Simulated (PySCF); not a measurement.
# MP2/3-21G run of GeSi2H8 (SMILES [SiH3][GeH2][SiH3])

Aim: the vertical ionisation energy of GeSi2H8 at MP2/3-21G, from 2 runs. Input form: a Python script.

The calculation is run with PySCF 2.14.0.

### 1 The molecule

The species is GeSi2H8 (11 atoms), meant as a singlet with charge 0. As SMILES, `[SiH3][GeH2][SiH3]`. The shape is that of a PBE0-D4/def2-TZVP optimisation.

Bond lengths: Si1–Ge2 2.379 Å, Ge2–Si3 2.379 Å, Si1–H4 1.487 Å, Si1–H5 1.487 Å, Si1–H6 1.487 Å, Ge2–H7 1.541 Å, Ge2–H8 1.541 Å, Si3–H9 1.487 Å, Si3–H10 1.487 Å, Si3–H11 1.487 Å. Some angles: Si1–Ge2–Si3 111.0°, Si1–Ge2–H7 109.6°, Si1–Ge2–H8 109.6°, Si3–Ge2–H7 109.6°, Si3–Ge2–H8 109.5°, Ge2–Si1–H4 109.7°, Ge2–Si1–H5 109.7°, Ge2–Si1–H6 111.0°, Ge2–Si3–H9 111.0°, Ge2–Si3–H10 109.7°.

### 2 A single-point energy at MP2/3-21G

input.py

```python
from pyscf import gto, scf, mp

molecule = gto.M(
    atom='''
Si    -2.344583     2.456833    -1.602299
Ge    -0.656680    -0.051778     1.723997
Si     2.874084    -2.444172     0.303679
H     -3.145449     0.799921    -3.726162
H     -0.380213     4.233553    -2.540926
H     -4.563122     3.939134    -0.721875
H      0.152879     1.669195     3.928363
H     -2.712891    -1.852310     2.727820
H      3.935733    -4.007164     2.383323
H      4.874738    -0.711860    -0.641373
H      2.088903    -4.139256    -1.795429
''',
    unit='bohr',
    max_memory=1860,
    basis='3-21g',
    charge=0,
    verbose=3,
)

mf = scf.RHF(molecule)
mf.conv_tol = 1e-10
mf.kernel()
if not mf.converged:
    mf = mf.newton().run(mf.mo_coeff, mf.mo_occ)

pt = mp.MP2(mf, frozen=19).run()
e_final = pt.e_tot
print(f'total energy: {e_final:.8f} hartree')
```

Run with:

```console
OMP_NUM_THREADS=1 python input.py
```

What it wrote:

```text
converged SCF energy = -2644.73798279681
E(RMP2) = -2644.90944202401  E_corr = -0.171459227203057
E(SCS-RMP2) = -2644.92529119965  E_corr = -0.187308402835837
total energy: -2644.90944202 hartree
```

It took 1.2 s on 1 thread of Arm Neoverse V1, shared host; peak memory 0.14 GiB.

### 3 The doublet cation at the same level

run.py

```python
from pyscf import gto, mp

mol = gto.Mole()
mol.atom = '''
Si  -1.240700   1.300100  -0.847900
Ge  -0.347500  -0.027400   0.912300
Si   1.520900  -1.293400   0.160700
H   -1.664500   0.423300  -1.971800
H   -0.201200   2.240300  -1.344600
H   -2.414700   2.084500  -0.382000
H    0.080900   0.883300   2.078800
H   -1.435600  -0.980200   1.443500
H    2.082700  -2.120500   1.261200
H    2.579600  -0.376700  -0.339400
H    1.105400  -2.190400  -0.950100
'''
mol.spin = 1
mol.max_memory = 1860
mol.basis = '3-21g'
mol.charge = 1
mol.verbose = 3
mol.build()

mf = mol.UHF()
mf.conv_tol = 1e-10
mf.kernel()
if not mf.converged:
    mf = mf.newton().run(mf.mo_coeff, mf.mo_occ)

pt = mp.MP2(mf, frozen=19).run()
energy = pt.e_tot
print('E(%s) = %.9f' % ('MP2', energy))
```

Run with:

```console
OMP_NUM_THREADS=1 python run.py
```

What it wrote:

```text
converged SCF energy = -2644.38820885058  <S^2> = 0.77042976  2S+1 = 2.0203265
E(UMP2) = -2644.55415342217  E_corr = -0.16594457158844
E(SCS-UMP2) = -2644.57012956296  E_corr = -0.181920712381366
E(MP2) = -2644.554153422
```

Wall time 1.6 s (1 thread of Arm Neoverse V1, shared host); peak memory 0.14 GiB.

### 4 Results

Level: MP2/3-21G, 19 core orbitals frozen.

```
                                                                  quantity           value
                                             singlet GeSi2H8: total energy  -2644.90944 Eh
                     singlet GeSi2H8: dipole moment (Hartree–Fock density)          0.17 D
                      singlet GeSi2H8: HOMO energy (Hartree–Fock orbitals)       -10.34 eV
                      singlet GeSi2H8: LUMO energy (Hartree–Fock orbitals)         3.27 eV
                    singlet GeSi2H8: HOMO–LUMO gap (Hartree–Fock orbitals)        13.61 eV
             singlet GeSi2H8: correlation energy (19 core orbitals frozen)      -171.5 mEh
                                              doublet cation: total energy  -2644.55415 Eh
doublet cation: HOMO energy (Hartree–Fock orbitals) (highest over α and β)       -16.22 eV
 doublet cation: LUMO energy (Hartree–Fock orbitals) (lowest over α and β)        -8.69 eV
              doublet cation: correlation energy (19 core orbitals frozen)      -165.9 mEh
                         doublet cation: ⟨S²⟩ of the reference determinant           0.770
                        vertical ionisation energy (to the doublet cation)        9.668 eV
```

**Reading.** Removing an electron at fixed nuclei costs 9.67 eV (933 kJ/mol). Mulliken charges (singlet GeSi2H8) of the mean-field density run from -0.16 on H10 to +0.46 on Si1.
